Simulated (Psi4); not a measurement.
# SVWN5/def2-SVP (core potential) run of CH6In− ([InMeH3]-)

Aim: the energy change on altering one bond length of CH6In− ([InMeH3]-) at SVWN5/def2-SVP (core potential), from 2 runs. 

The calculation is run with Psi4 1.11.

6 further runs of the same task are left out: 5 that didn't finish, 1 set aside as unsound or not needed.

## 1. The molecule

The species is CH6In− (8 atoms), meant as a singlet with charge -1. SMILES: `[H][In-]([H])([H])[CH3]`. Geometry: a GFN1-xTB relaxation, a rough one for these elements and not checked as a minimum.

Bond lengths: In1–C2 2.289 Å, C2–H3 1.100 Å, C2–H4 1.100 Å, C2–H5 1.100 Å, In1–H6 1.764 Å, In1–H7 1.763 Å, In1–H8 1.764 Å. Some angles: In1–C2–H3 113.3°, In1–C2–H4 113.3°, In1–C2–H5 113.4°, C2–In1–H6 109.2°, C2–In1–H7 109.3°, C2–In1–H8 109.2°, H3–C2–H4 105.4°, H3–C2–H5 105.4°, H4–C2–H5 105.4°, H6–In1–H7 109.7°.

## 2. The energy at SVWN5/def2-SVP (core potential)

job.py

```python
import psi4

psi4.set_memory(1600000000)
psi4.set_num_threads(1)
psi4.set_output_file('psi4.out', False)

mol = psi4.geometry("""
-1 1
In    -0.001350     0.004040    -1.090270
C      0.001900    -0.004620     1.198730
H     -1.006230     0.050170     1.635270
H      0.555220     0.839750     1.635590
H      0.458590    -0.907510     1.631170
H      1.663550    -0.013990    -1.671780
H     -0.817460     1.457620    -1.665590
H     -0.854210    -1.425450    -1.673120
symmetry c1
no_reorient
no_com
""")

psi4.set_options({
    'basis': 'def2-SVP',
    'reference': 'rks',
    'puream': True,
    'e_convergence': 1e-09,
    'd_convergence': 1e-08,
    'scf_type': 'pk',
    'dft_radial_points': 99,
    'dft_spherical_points': 590,
})

e = psi4.energy('scf', dft_functional={"name": "SVWN5", "x_functionals": {"LDA_X": {}}, "c_functionals": {"LDA_C_VWN": {}}}, molecule=mol)
print('E =', round(e, 9))
for k, v in sorted(psi4.core.scalar_variables().items()):
    print(f'{k:45s} {v:18.10f}')
```

The run is started by

```
$ python job.py
```

psi4.out:

```text
Psi4 1.11 release

   => Loading Basis Set <=

    Name: DEF2-SVP
    Role: ORBITAL
    Keyword: BASIS

    !!!  WARNING: ECP capability is in beta. Please check occupations closely.  !!!

         ---------------------------------------------------------
                                   SCF
                              RKS Reference
                        1 Threads,   1525 MiB Core
         ---------------------------------------------------------

  ==> Geometry <==

    Molecular point group: c1
    Full point group: C1

    Geometry (in Angstrom), charge = -1, multiplicity = 1:

       Center              X                  Y                   Z               Mass
    ------------   -----------------  -----------------  -----------------  -----------------
         IN          -0.001350000000     0.004040000000    -1.090270000000   114.903878776000
         C            0.001900000000    -0.004620000000     1.198730000000    12.000000000000
         H           -1.006230000000     0.050170000000     1.635270000000     1.007825032230
         H            0.555220000000     0.839750000000     1.635590000000     1.007825032230
         H            0.458590000000    -0.907510000000     1.631170000000     1.007825032230
         H            1.663550000000    -0.013990000000    -1.671780000000     1.007825032230
         H           -0.817460000000     1.457620000000    -1.665590000000     1.007825032230
         H           -0.854210000000    -1.425450000000    -1.673120000000     1.007825032230

  Running in c1 symmetry.

  Rotational constants: A =      1.46929  B =      0.09574  C =      0.09574 [cm^-1]
  Rotational constants: A =  44048.32384  B =   2870.34355  C =   2870.18175 [MHz]
  Nuclear repulsion =   73.746356879251891

  Charge       = -1
  Multiplicity = 1
  Electrons    = 34
  Nalpha       = 17
  Nbeta        = 17

  ==> Algorithm <==

  SCF Algorithm Type is PK.
  DIIS enabled.
  MOM disabled.
  Fractional occupation disabled.
  Guess Type is SAD.
  Energy threshold   = 1.00e-09
  Density threshold  = 1.00e-08
  Integral threshold = 1.00e-12

  ==> Primary Basis <==

  Basis Set: DEF2-SVP
    Blend: DEF2-SVP
    Number of shells: 34
    Number of basis functions: 70
    Number of Cartesian functions: 73
    Spherical Harmonics?: true
    Max angular momentum: 2

  Core potential: DEF2-SVP
    Number of shells: 4
    Number of ECP primitives: 18
    Number of ECP core electrons: 28
    Max angular momentum: 3

  ==> DFT Potential <==

   => LibXC <=

    Version 7.1.2

   => Composite Functional: SVWN5 <=

    Slater exchange
    Vosko, Wilk & Nusair (VWN5)

    Deriv               =              1
    GGA                 =          FALSE
    Meta                =          FALSE

    Exchange Hybrid     =          FALSE
    MP2 Hybrid          =          FALSE

   => Exchange Functionals <=

    1.0000         XC_LDA_X

   => Correlation Functionals <=

    1.0000     XC_LDA_C_VWN

   => LibXC Density Thresholds  <==

    XC_LDA_C_VWN:  1.00E-15
    XC_LDA_X:  1.00E-15

   => Molecular Quadrature <=

    Radial Scheme          =       TREUTLER
    Pruning Scheme         =           NONE
    Nuclear Scheme         =       TREUTLER

    Blocking Scheme        =         OCTREE
    BS radius alpha        =              1
    Pruning alpha          =              1
    Radial Points          =             99
    Spherical Points       =            590
    Total Points           =         445624
    Total Blocks           =           3211
    Max Points             =            256
    Max Functions          =             70
    Weights Tolerance      =       1.00E-15

  ==> Integral Setup <==

  Using in-core PK algorithm.
   Calculation information:
      Number of atoms:                   8
      Number of AO shells:              34
      Number of primitives:             65
      Number of atomic orbitals:        73
      Number of basis functions:        70

      Integral cutoff                 1.00e-12
      Number of threads:                 1

  Performing in-core PK
  Using 6177710 doubles for integral storage.
  We computed 174501 shell quartets total.
  Whereas there are 177310 unique shell quartets.

  ==> DiskJK: Disk-Based J/K Matrices <==

    J tasked:                  Yes
    K tasked:                   No
    wK tasked:                  No
    Memory [MiB]:              954
    Schwarz Cutoff:          1E-12

  Cached 100.0% of DFT collocation blocks in 0.186 [GiB].

  Minimum eigenvalue in the overlap matrix is 1.4578167284E-02.
  Reciprocal condition number of the overlap matrix is 2.8301822146E-03.
    Using symmetric orthogonalization.

  ==> Pre-Iterations <==

  SCF Guess: Superposition of Atomic Densities via on-the-fly atomic UHF (no occupation information).

   -------------------------
    Irrep   Nso     Nmo
   -------------------------
     A         70      70
   -------------------------
    Total      70      70
   -------------------------

  ==> Iterations <==

                        Total Energy        Delta E     RMS |[F,P]|

   @RKS iter SAD:  -229.83688568987239   -2.29837e+02   0.00000e+00
   @RKS iter   1:  -230.54447475777931   -7.07589e-01   1.31637e-02 ADIIS/DIIS
   @RKS iter   2:  -229.48442150516925    1.06005e+00   1.97398e-02 ADIIS/DIIS
   @RKS iter   3:  -231.03834407697036   -1.55392e+00   2.07211e-03 ADIIS/DIIS
   @RKS iter   4:  -231.05413463775216   -1.57906e-02   1.16151e-03 ADIIS/DIIS
   @RKS iter   5:  -231.05925780594845   -5.12317e-03   3.31153e-04 ADIIS/DIIS
   @RKS iter   6:  -231.05953659950271   -2.78794e-04   4.67985e-05 DIIS
   @RKS iter   7:  -231.05954448875141   -7.88925e-06   4.42619e-06 DIIS
   @RKS iter   8:  -231.05954454906760   -6.03162e-08   7.99997e-07 DIIS
   @RKS iter   9:  -231.05954455135256   -2.28496e-09   1.64410e-07 DIIS
   @RKS iter  10:  -231.05954455148367   -1.31109e-10   4.65945e-08 DIIS
   @RKS iter  11:  -231.05954455149467   -1.09992e-11   7.68759e-09 DIIS
  Energy and wave function converged.

  ==> Post-Iterations <==

   Electrons on quadrature grid:
      Ntotal   =   33.9999994890 ; deviation = -5.110e-07

    Orbital Energies [Eh]
    ---------------------

    Doubly Occupied:

       1A     -9.585910     2A     -4.228086     3A     -2.671037
       4A     -2.671031     5A     -2.670048     6A     -0.453132
       7A     -0.451287     8A     -0.451272     9A     -0.443483
      10A     -0.443474    11A     -0.403174    12A     -0.178625
      13A     -0.156530    14A     -0.156477    15A     -0.035332
      16A     -0.035203    17A     -0.030420

    Virtual:

      18A      0.169046    19A      0.211623    20A      0.211757
      21A      0.230863    22A      0.238790    23A      0.271927
      24A      0.272073    25A      0.336127    26A      0.336410
      27A      0.336425    28A      0.389255    29A      0.480842
      30A      0.480861    31A      0.600883    32A      0.601029
      33A      0.603737    34A      0.690976    35A      0.691128
      36A      0.759258    37A      0.793046    38A      0.795719
      39A      0.795746    40A      0.848430    41A      0.924698
      42A      0.924947    43A      1.022236    44A      1.318679
      45A      1.318796    46A      1.554952    47A      1.646882
      48A      1.647243    49A      1.666709    50A      1.712659
      51A      1.784264    52A      1.784567    53A      1.829111
      54A      1.905973    55A      1.906290    56A      1.938170
      57A      2.027382    58A      2.027743    59A      2.058083
      60A      2.058601    61A      2.396810    62A      2.531315
      63A      2.531544    64A      2.743082    65A      3.036476
      66A      3.036879    67A     16.384715    68A     16.385886
      69A     16.759554    70A     61.132954

    Final Occupation by Irrep:
              A
    DOCC [    17 ]
    NA   [    17 ]
    NB   [    17 ]

  @RKS Final Energy:  -231.05954455149467

   => Energetics <=

    Nuclear Repulsion Energy =             73.7463568792518913
    One-Electron Energy =                -543.2519009706470570
    Two-Electron Energy =                 262.1156336963009039
    DFT Exchange-Correlation Energy =     -23.6696341564004094
    Empirical Dispersion Energy =           0.0000000000000000
    VV10 Nonlocal Energy =                  0.0000000000000000
    Total Energy =                       -231.0595445514946675

Computation Completed

Properties will be evaluated at   0.000000,   0.000000,   0.000000 [a0]

Properties computed using the SCF density matrix

 Multipole Moments:

 ------------------------------------------------------------------------------------
     Multipole            Electronic (a.u.)      Nuclear  (a.u.)        Total (a.u.)
 ------------------------------------------------------------------------------------

 L = 1.  Multiply by 2.5417464519 to convert [e a0] to [Debye]
 Dipole X            :          0.0359944           -0.0330513            0.0029431
 Dipole Y            :         -0.1150007            0.1090561           -0.0059446
 Dipole Z            :         31.7706786          -29.8798771            1.8908016
 Magnitude           :                                                    1.8908132

 ------------------------------------------------------------------------------------

	total time  =          4 seconds =       0.07 minutes
```

Standard output:

```text
E = -231.059544551
CURRENT ENERGY                                   -231.0595445515
CURRENT REFERENCE ENERGY                         -231.0595445515
DD SOLVATION ENERGY                                 0.0000000000
DFT FUNCTIONAL TOTAL ENERGY                      -231.0595445515
DFT TOTAL ENERGY                                 -231.0595445515
DFT VV10 ENERGY                                     0.0000000000
DFT XC ENERGY                                     -23.6696341564
GRID ELECTRONS ALPHA                               16.9999997445
GRID ELECTRONS BETA                                16.9999997445
GRID ELECTRONS TOTAL                               33.9999994890
NUCLEAR REPULSION ENERGY                           73.7463568793
ONE-ELECTRON ENERGY                              -543.2519009706
PCM POLARIZATION ENERGY                             0.0000000000
PE ENERGY                                           0.0000000000
SCF ITERATION ENERGY                             -231.0595445515
SCF ITERATIONS                                     11.0000000000
SCF TOTAL ENERGY                                 -231.0595445515
TWO-ELECTRON ENERGY                               262.1156336963
XC GRID RADIAL POINTS                              99.0000000000
XC GRID SPHERICAL POINTS                          590.0000000000
XC GRID TOTAL POINTS                           445624.0000000000
```

Wall time 5.7 s (1 thread of Intel Xeon 6975P-C (Granite Rapids), shared host); peak memory 0.48 GiB.

[end of part 1 of 2]
